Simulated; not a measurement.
# NaAg2: the cost of one run

Computed with an electronic-structure code (reference: DFT PBEsol, plane waves, PAW, scalar-relativistic, no spin polarisation, unless a step's input says otherwise).

### Step 1. The structure to begin with

The structure is triclinic, space group P1 (No. 1). The conventional cell has a = 5.702 Å, b = 5.769 Å, c = 5.781 Å, α = 119.46°, β = 119.20°, γ = 90.32°. Around Ag (site symmetry 1) lie 4 Ag at 2.64 to 2.96 Å. Around Ag (site symmetry 1) lie 5 Ag at 2.57 to 2.96 Å. Ag (site symmetry 1) has 2 Ag at 2.44 to 2.64 Å as nearest neighbours. Ag (site symmetry 1) has 3 Ag at 2.44 to 2.65 Å as nearest neighbours. Around Na (site symmetry 1) lie 12 Ag at 3.02 to 3.68 Å and 4 Na at 3.41 to 3.63 Å. Na (site symmetry 1) has 12 Ag at 3.25 to 3.69 Å and 4 Na at 3.41 to 3.63 Å as nearest neighbours.

Coordinates:

```
Ag Na
1.0
     0.00990    4.06306    4.15437
     4.03051    0.01986    4.14441
     4.06787    4.09046   -0.01749
Ag Na
4 2
Direct
  0.63471 0.61987 0.64180
  0.12185 0.63542 0.63164
  0.60408 0.64835 0.10052
  0.64424 0.05624 0.67374
  0.98367 0.03030 0.95423
  0.22676 0.27126 0.23736
```

### Step 2. Baseline

The input, input.yaml:

```yaml
crystal:
  lattice:
    - [0.00990348, 4.06306014, 4.15436831]
    - [4.03051102, 0.01986161, 4.14440917]
    - [4.06786717, 4.09045816, -0.01749453]
  atoms:
    - { symbol: Ag, position: [0.634711, 0.61987, 0.641803] }
    - { symbol: Ag, position: [0.121851, 0.635423, 0.631639] }
    - { symbol: Ag, position: [0.604082, 0.648354, 0.100516] }
    - { symbol: Ag, position: [0.644237, 0.056238, 0.67374] }
    - { symbol: Na, position: [0.983667, 0.030296, 0.954232] }
    - { symbol: Na, position: [0.226762, 0.271262, 0.237358] }
kpoints:
  mp_grid: { grid: [4, 4, 4], shift: [0.5, 0.0, 0.5] }
magnetization:
  spin_polarized: false
scf:
  occupations: { method: fermi_dirac }
hamiltonian:
  pseudopotentials: { kind: paw }
  xc: pbesol
basis:
  ecutwfc: 420
output:
  forces: true
  stress: true
  eigenvalues: true
  write_density: true
  write_potential: true
  elf: true
  volumetric_format: npy
```

On the command line:

```console
> dft run input.yaml --threads 1 --pin off --max-ram 2560MiB --backend cpu --events-out ev --progress --plain --runs-dir out
```

**Question.** How long does this run take on 1 thread of Arm Neoverse V1, shared host, and how much memory does it need?

About 32 s, with a peak of 0.44 GiB.
